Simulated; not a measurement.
# Cs2Si3: a trial structure relaxed, part 2 of 2

Aim: relax Cs2Si3 from this start, Ga3Ni2 type (P-3m1, No. 164), and see where it ends.

DFT PBE, scalar-relativistic, plane waves, PAW. The steps go on from the part before.

## 4. The relaxation

input.yaml reads:

```yaml
crystal:
  lattice:
    - [3.921984714, 0.0, 0.0]
    - [-1.960992357, 3.3965383956, 0.0]
    - [0.0, 0.0, 12.6888576578]
  atoms:
    - { symbol: Cs, position: [0.3333333333, 0.6666666667, 0.2274091426] }
    - { symbol: Cs, position: [0.6666666667, 0.3333333333, 0.7725908574] }
    - { symbol: Si, position: [0.0, 0.0, 0.0] }
    - { symbol: Si, position: [0.3333333333, 0.6666666667, 0.52643592] }
    - { symbol: Si, position: [0.6666666667, 0.3333333333, 0.47356408] }
basis:
  ecutwfc: 420
kpoints:
  mp_grid: { grid: [12, 12, 4] }
hamiltonian:
  xc: pbe
scf:
  occupations: { method: gaussian, width: 0.1 }
output:
  forces: true
  stress: true
  eigenvalues: true
relax:
  adjacent_minimum: "off"
  f_tol: 0.01
  max_steps: 80
  cell: { stress_tol: 0.05 }
```

The run is started by

```
> dft run input.yaml --threads 1 --pin off --max-ram 2560MiB --backend cpu --events-out ev --progress --plain --runs-dir out
```

The program printed (excerpt; [...] marks lines left out):

```text
Warning: RAYON_NUM_THREADS=1 ignored (pool sized by the plan → 1); use --threads N
[...]
Pseudopotentials: kind: paw
Pseudopotential: Cs, paw, valence charge 9, recommended cutoff 420 eV (normal), Cs.paw
Pseudopotential: Si, paw, valence charge 4, recommended cutoff 420 eV (normal), Si.paw
Functional definition: PBE
[...]
Crystal: 5 atoms, lattice volume = 169.030 Å³
Basis set: ecut = 420 eV, 3343 PW (Γ), exchange–correlation on 54×54×180 points (8 copies of the dense FFT grid, shifted against one another)
Bands: 20, of which v1, the nominal top of the filled ones, is band 15 counted from 1 (14 counted from 0)
Symmetry: 12 space group operations
Space group: P-3m1 (ITA 164), of the structure as read, at distance tolerance 5.5e-5 Å
k-points: 69 of 576
[...]
SCF iter   1: F=—  HF=-13246.759713 eV  |F-HF|=—  |Δ(HF+E_count)|=         —  Δρ=6.08e-3  dr2=1.17e0  ethr=1.77e-3  ⟨swp⟩=8.1  Hψ=8272  notcnv=0
[...]
--- Relaxed structure (2 steps of the walk, 2 accepted, 1 SCFs on fresh bases) ---
  F+E_penalty+E_count = -13246.68359631 eV   max|allowed force component| = 6.085e-3 eV/Å   (the final SCF, on the basis selected at the relaxed cell)
  cell:  # Å, volume = 168.8319 Å³
    - [3.9195124217163273, 0.0, -2.3716287965436552e-19]
    - [-1.9597562108581636, 3.3943973276550046, 1.1858143982718295e-19]
    - [-7.672967237471387e-19, 8.103067607370874e-34, 12.689945108732859]
  atoms:
    - { symbol: Cs, position: [0.33333333333333337, 0.6666666666666667, 0.2273286595303673] }
    - { symbol: Cs, position: [0.6666666666666667, 0.33333333333333337, 0.7726713404696327] }
    - { symbol: Si, position: [2.8430415214760226e-35, 1.512072759637341e-35, 1.708904302853507e-21] }
    - { symbol: Si, position: [0.33333333333333337, 0.6666666666666667, 0.5264751734444795] }
    - { symbol: Si, position: [0.6666666666666667, 0.33333333333333337, 0.47352482655552053] }
```

It took 2 min on 1 thread of AMD EPYC (Zen 3), shared host; peak memory 0.55 GiB.

The steps of the relaxation:

| step | E - E(step 1) (eV/cell) | largest force component (eV/Å) | pressure (GPa) | volume (Å³) |
| --- | --- | --- | --- | --- |
| 1 | 0.0000 | 0.0044 | -0.06 | 169.03 |
| 2 | -0.0001 | 0.0061 | -0.03 | 168.83 |
| 3 | -0.0001 | 0.0061 | -0.03 | 168.83 |

Step 1 is the start. Step 3 repeats the geometry before it on a plane-wave basis chosen anew for that cell, so its energy need not be comparable with the rows above.

|  | before | after | change |
| --- | --- | --- | --- |
| a (Å) | 3.922 | 3.920 | -0.1 % |
| b (Å) | 3.922 | 3.920 | -0.1 % |
| c (Å) | 12.689 | 12.690 | 0.0 % |
| volume (Å³/atom) | 33.81 | 33.77 | -0.1 % |
| shortest distance (Å) | 2.362 | 2.361 | 0.0 % |
| space group (0.01 Å) | P-3m1 | P-3m1 | same |

The run keeps the 12 symmetry operations of the start, so it could not have lowered the symmetry.

## 5. Results

What follows sums up all 2 parts. Changes of volume or cell count from the first structure of part 1.

Formation energies count from the elements, computed with the same settings in runs not shown here.

```
                          quantity                                                                        value
                              cell  a = 3.920 Å, b = 3.920 Å, c = 12.690 Å, α = 90.00°, β = 90.00°, γ = 120.00°
                       space group                                                              P-3m1 (No. 164)
                            volume                                                                33.77 Å³/atom
                   gap on the mesh                                                                 none (metal)
formation energy from the elements                                                               +0.456 eV/atom
```

In words: The space group stayed P-3m1, and from the first guess the volume went from 26.04 to 33.77 Å³/atom. The formation energy of +0.46 eV/atom is positive, so the elements lie lower than this structure; another structure of the compound can lie lower.
